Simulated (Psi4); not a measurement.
**GaH3F− (SMILES [F][GaH3-]) at CAM-B3LYP/cc-pVTZ (sweep point 2)**

What is the vertical electron affinity of GaH3F− at CAM-B3LYP/cc-pVTZ (sweep point 2)? 

The results are computed with Psi4 1.11.

## (1) The molecule

GaH3F−: 5 atoms, total charge -1, spin state singlet. As SMILES, `[F][GaH3-]`. Geometry: a GFN2-xTB relaxation, a rough one for these elements and not checked as a minimum.

Bond lengths: F1–Ga2 1.781 Å, Ga2–H3 1.554 Å, Ga2–H4 1.555 Å, Ga2–H5 1.553 Å. Angles: F1–Ga2–H3 106.4°, F1–Ga2–H4 106.1°, F1–Ga2–H5 106.7°, H3–Ga2–H4 112.4°, H3–Ga2–H5 112.1°, H4–Ga2–H5 112.7°.

## (2) A single-point energy at CAM-B3LYP/cc-pVTZ (sweep point 2)

Input file calc.dat:

```
memory 1600 mb

molecule {
  -1 1
  F     -0.500550    -0.495900     1.533090
  Ga     0.029420     0.026920    -0.084310
  H     -0.873870     1.229730    -0.473840
  H     -0.177300    -1.196140    -1.021500
  H      1.522310     0.435400     0.046550
  symmetry c1
}

set globals {
  puream true
  scf_type pk
  dft_radial_points 99
  dft_spherical_points 590
}

e = energy("cam-b3lyp/cc-pVTZ")
print_variables()
```

Run with:

```bash
psi4 -n 1 calc.dat calc.out
```

calc.out:

```text
[...]
  Running in c1 symmetry.
[...]
  Nuclear repulsion =  120.551075865847068
[...]
  Multiplicity = 1
[...]
  Nalpha       = 22
  Nbeta        = 22
[...]
    Number of basis functions: 115
[...]
   @RKS iter   1: -2025.05191229409525   -2.02704e+00   1.98825e-02 ADIIS/DIIS
[...]
   @RKS iter   9: -2026.74294391891431   -1.00282e-07   3.71049e-07 DIIS
[...]
    Orbital Energies [Eh]
    ---------------------
    Doubly Occupied:
       1A   -372.380250     2A    -45.739766     3A    -40.492797
       4A    -40.492788     5A    -40.492729     6A    -24.455587
       7A     -5.322777     8A     -3.607072     9A     -3.605800
      10A     -3.605769    11A     -0.963096    12A     -0.663902
      13A     -0.663864    14A     -0.660185    15A     -0.658982
      16A     -0.658932    17A     -0.327916    18A     -0.225726
      19A     -0.225650    20A     -0.215201    21A     -0.129713
      22A     -0.129191
[...]
  @RKS Final Energy: -2026.74294391891431
   => Energetics <=
    Nuclear Repulsion Energy =            120.5510758658470678
    One-Electron Energy =               -3076.7293870501621313
    Two-Electron Energy =                 996.7512983460001124
    DFT Exchange-Correlation Energy =     -67.3159310805991140
    Empirical Dispersion Energy =           0.0000000000000000
    VV10 Nonlocal Energy =                  0.0000000000000000
    Total Energy =                      -2026.7429439189140794
[...]
 Multipole Moments:
 ------------------------------------------------------------------------------------
     Multipole            Electronic (a.u.)      Nuclear  (a.u.)        Total (a.u.)
 ------------------------------------------------------------------------------------
 L = 1.  Multiply by 2.5417464519 to convert [e a0] to [Debye]
 Dipole X            :         -0.3307491            0.3612003            0.0304512
 Dipole Y            :         -0.3435093            0.3667300            0.0232206
 Dipole Z            :          1.0588974           -1.1294028           -0.0705054
 Magnitude           :                                                    0.0802339
[...]
```

Run time: 48 s. Hardware: 1 thread of Intel Xeon Platinum 8488C (Sapphire Rapids), shared host; peak memory 1.6 GiB.

## (3) Doublet [GaH3F]2−, same level

Input file job.inp:

```
memory 1.6 GB

molecule system {
  -2 2
  F     -0.500550    -0.495900     1.533090
  Ga     0.029420     0.026920    -0.084310
  H     -0.873870     1.229730    -0.473840
  H     -0.177300    -1.196140    -1.021500
  H      1.522310     0.435400     0.046550
  symmetry c1
}

set {
  basis cc-pVTZ
  reference uks
  puream true
  scf_type pk
  dft_radial_points 99
  dft_spherical_points 590
  maxiter 150
}

e_tot = energy("cam-b3lyp")
print_variables()
```

Run with:

```bash
psi4 -n 1 job.inp job.out
```

job.out:

```text
[...]
  Running in c1 symmetry.
[...]
  Nuclear repulsion =  120.551075865847068
[...]
  Multiplicity = 2
[...]
  Nalpha       = 23
  Nbeta        = 22
[...]
    Number of basis functions: 115
[...]
   @UKS iter   1: -2024.29750162817413   -1.27263e+00   2.12006e-02 DIIS/ADIIS
[...]
   @UKS iter  11: -2026.47532358257672   -3.26628e-07   6.05890e-07 DIIS
[...]
   @S^2 Observed:                7.513793603E-01
[...]
    Orbital Energies [Eh]
    ---------------------
    Alpha Occupied:
       1A   -372.178246     2A    -45.537040     3A    -40.290280
       4A    -40.290263     5A    -40.289807     6A    -24.262513
       7A     -5.120950     8A     -3.404542     9A     -3.404505
      10A     -3.404307    11A     -0.772953    12A     -0.462501
      13A     -0.462443    14A     -0.459067    15A     -0.457284
      16A     -0.457246    17A     -0.135102    18A     -0.036741
      19A     -0.036663    20A     -0.026528    21A      0.061586
      22A      0.062088    23A      0.295948
    Alpha Virtual:
      24A      0.428948    25A      0.429133    26A      0.437318
[...]
  @UKS Final Energy: -2026.47532358257672
   => Energetics <=
    Nuclear Repulsion Energy =            120.5510758658470678
    One-Electron Energy =               -3085.1759731725269376
    Two-Electron Energy =                1005.5438804412618765
    DFT Exchange-Correlation Energy =     -67.3943067171586137
    Empirical Dispersion Energy =           0.0000000000000000
    VV10 Nonlocal Energy =                  0.0000000000000000
    Total Energy =                      -2026.4753235825764932
[...]
 Multipole Moments:
 ------------------------------------------------------------------------------------
     Multipole            Electronic (a.u.)      Nuclear  (a.u.)        Total (a.u.)
 ------------------------------------------------------------------------------------
 L = 1.  Multiply by 2.5417464519 to convert [e a0] to [Debye]
 Dipole X            :         -0.8648647            0.3612003           -0.5036644
 Dipole Y            :         -0.8690945            0.3667300           -0.5023646
 Dipole Z            :          2.6928785           -1.1294028            1.5634757
 Magnitude           :                                                    1.7177032
[...]
```

Run time: 58 s. Hardware: 1 thread of Intel Xeon Platinum 8488C (Sapphire Rapids), shared host; peak memory 1.6 GiB.

## (4) What came out

At CAM-B3LYP/cc-pVTZ (sweep point 2):

```
                                                             quantity           value
                                         singlet GaH3F−: total energy  -2026.74294 Eh
                                          singlet GaH3F−: HOMO energy        -3.52 eV
                                          singlet GaH3F−: LUMO energy         6.54 eV
singlet GaH3F−: HOMO–LUMO gap (to an unbound level, set by the basis)        10.06 eV
                                      doublet [GaH3F]2−: total energy  -2026.47532 Eh
                doublet [GaH3F]2−: HOMO energy (highest over α and β)         8.05 eV
                 doublet [GaH3F]2−: LUMO energy (lowest over α and β)        11.49 eV
                                              doublet [GaH3F]2−: ⟨S²⟩           0.751
                  vertical electron affinity (to the doublet dianion)       -7.282 eV
```

What this shows: The dianion lies 7.28 eV (703 kJ/mol) above the anion: the electron isn't bound at this level, and such a value depends on the basis. Without diffuse functions anions come out too high. The HOMO (doublet [GaH3F]2−) lies at positive energy, 8.05 eV; only total energies tell whether the electron is bound.
